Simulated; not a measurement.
# ZrOs (element-swapped structure): how the settings move a single-point run

Aim: see which settings change the result for ZrOs (element-swapped structure), by how much, and at what cost.

Program: an electronic-structure code. Level of theory: reference: DFT r2SCAN, plane waves, PAW, scalar-relativistic, no spin polarisation. These are calculated values, not measurements.

## (1) Starting point

The structure is cubic, space group Pm-3m (No. 221). Conventional cell: a = 3.112 Å, b = 3.112 Å, c = 3.112 Å, α = 90.00°, β = 90.00°, γ = 90.00°. Os (site symmetry m-3m) is surrounded by 8 Zr at 2.69 Å. Around Zr (site symmetry m-3m) lie 8 Os at 2.69 Å.

Structure file:

```xyz
2
Lattice="3.1115 0.0000 0.0000 0.0000 3.1115 0.0000 0.0000 0.0000 3.1115" Properties=species:S:1:pos:R:3 pbc="T T T"
Os    1.5558    1.5558    1.5558
Zr    0.0000    0.0000    0.0000
```

## (2) The reference run

input.yaml

```yaml
crystal:
  lattice:
    - [3.111506, 0.0, 0.0]
    - [0.0, 3.111506, 0.0]
    - [0.0, 0.0, 3.111506]
  atoms:
    - { symbol: Os, position: [0.5, 0.5, 0.5] }
    - { symbol: Zr, position: [0.0, 0.0, 0.0] }
  symmetry: { tolerance: 0.0003 }
kpoints:
  mp_grid: { grid: [6, 6, 6], shift: [0, 0, 0] }
magnetization:
  spin_polarized: false
scf:
  occupations: { method: fermi_dirac }
hamiltonian:
  pseudopotentials: { kind: paw }
  xc: r2scan
basis:
  ecutwfc: 500
output:
  forces: true
  stress: true
  eigenvalues: true
```

The run is started by

```
$ dft run input.yaml --threads 1 --pin off --max-ram 2560MiB --backend cpu --events-out ev --progress --plain --runs-dir out
```

## (3) Changed: preconditioner none, ecutwfc 58.8 Ry, accuracy low

input.yaml, as its differences from that of step 2:

```diff
@@ -15,2 +15,3 @@
   occupations: { method: fermi_dirac }
+  mixing: { preconditioner: none }
 hamiltonian:
@@ -19,3 +20,3 @@
 basis:
-  ecutwfc: 500
+  ecutwfc: "58.8 Ry"
 output:
@@ -24 +25,2 @@
   eigenvalues: true
+accuracy: low
```

## (4) Variant: occupations.method tetrahedron, ecutwfc 14.7 Ry

input.yaml, as its differences from that of step 2:

```diff
@@ -14,3 +14,3 @@
 scf:
-  occupations: { method: fermi_dirac }
+  occupations: { method: tetrahedron }
 hamiltonian:
@@ -19,3 +19,3 @@
 basis:
-  ecutwfc: 500
+  ecutwfc: "14.7 Ry"
 output:
@@ -24 +24,5 @@
   eigenvalues: true
+  write_density: true
+  write_potential: true
+  elf: true
+  volumetric_format: npy
```

## (5) Changed: occupations.method gaussian, occupations.width 0.005

input.yaml, as its differences from that of step 2:

```diff
@@ -14,3 +14,3 @@
 scf:
-  occupations: { method: fermi_dirac }
+  occupations: { method: gaussian, width: 0.005 }
 hamiltonian:
@@ -24 +24,5 @@
   eigenvalues: true
+  write_density: true
+  write_potential: true
+  elf: true
+  volumetric_format: npy
```

## (6) Variant: symmetry.detect false, mp_grid.grid [8, 8, 8], tolerance left out

input.yaml, as its differences from that of step 2:

```diff
@@ -8,5 +8,5 @@
     - { symbol: Zr, position: [0.0, 0.0, 0.0] }
-  symmetry: { tolerance: 0.0003 }
+  symmetry: { detect: false }
 kpoints:
-  mp_grid: { grid: [6, 6, 6], shift: [0, 0, 0] }
+  mp_grid: { grid: [8, 8, 8], shift: [0, 0, 0] }
 magnetization:
@@ -24 +24,5 @@
   eigenvalues: true
+  write_density: true
+  write_potential: true
+  elf: true
+  volumetric_format: npy
```

Before running it: what results should come out? Wanted: for each run, ending; energy change; pressure; gap; force.

**Answer**, as computed:

```csv
run,ending,energy change,pressure (GPa),gap (eV),force (eV/Å),cycles,time
reference,converged,0,44.6,0.00,0.00,6,1.8 s
"1: preconditioner none, ecutwfc 58.8 Ry, accuracy low",converged,-4.2 meV/atom,44.6,0.00,0.00,8,3.7 s
"2: occupations.method tetrahedron, ecutwfc 14.7 Ry",converged,+4.40 eV/atom (σ→0),46.8,0.00,0.00,7,0.96 s
"3: occupations.method gaussian, occupations.width 0.005",converged,+0.1 meV/atom (σ→0),44.7,0.00,0.00,8,2.5 s
"4: symmetry.detect false, mp_grid.grid [8, 8, 8], tolerance left out",converged,-33.8 meV/atom,43.9,0.00,0.00,6,30 s
```

Times don't compare one to one where runs were asked for different outputs or read a saved state (see the inputs); cycles may leave out searches for a lower state.

Residual by cycle in the longest SCF loop of each run; runs are numbered as in the table. The quantity is the density residual dr2, in eV.

```csv
cycle,reference,run 1,run 2,run 3,run 4
1,0.0555,0.0557,1.24,0.0514,0.0928
2,0.0051,0.0781,0.236,0.0671,0.00575
3,3.9e-4,0.00165,0.456,0.00175,2.8e-4
4,2.3e-5,0.00168,0.00279,0.00156,1.3e-5
5,3.8e-7,1.3e-4,6.0e-5,2.4e-4,3.8e-7
6,2.5e-9,3.4e-6,2.3e-6,5.2e-6,2.2e-8
7,-,7.0e-9,7.8e-9,3.1e-8,-
8,-,2.3e-10,-,3.8e-9,-
```

Run 2 ran under the cutoff that the potentials recommend, as the log warns, so basis error is mixed into its values. The structure is not at rest: the sound run finds 45 GPa, so these are no properties of the relaxed crystal. 

Caveats on the reference run: it is run without spin, though an odd electron count or open d shells could carry moments; its mesh is coarse for a cell with so small a gap or none; the structure is made up and not relaxed.

Time and hardware: 5 timed runs behind this (inputs of 2 atoms) took 0.96 to 30 s of wall time each (median 2.5 s), on one thread of Arm Neoverse V2. The hosts were shared, and the program was a development build.
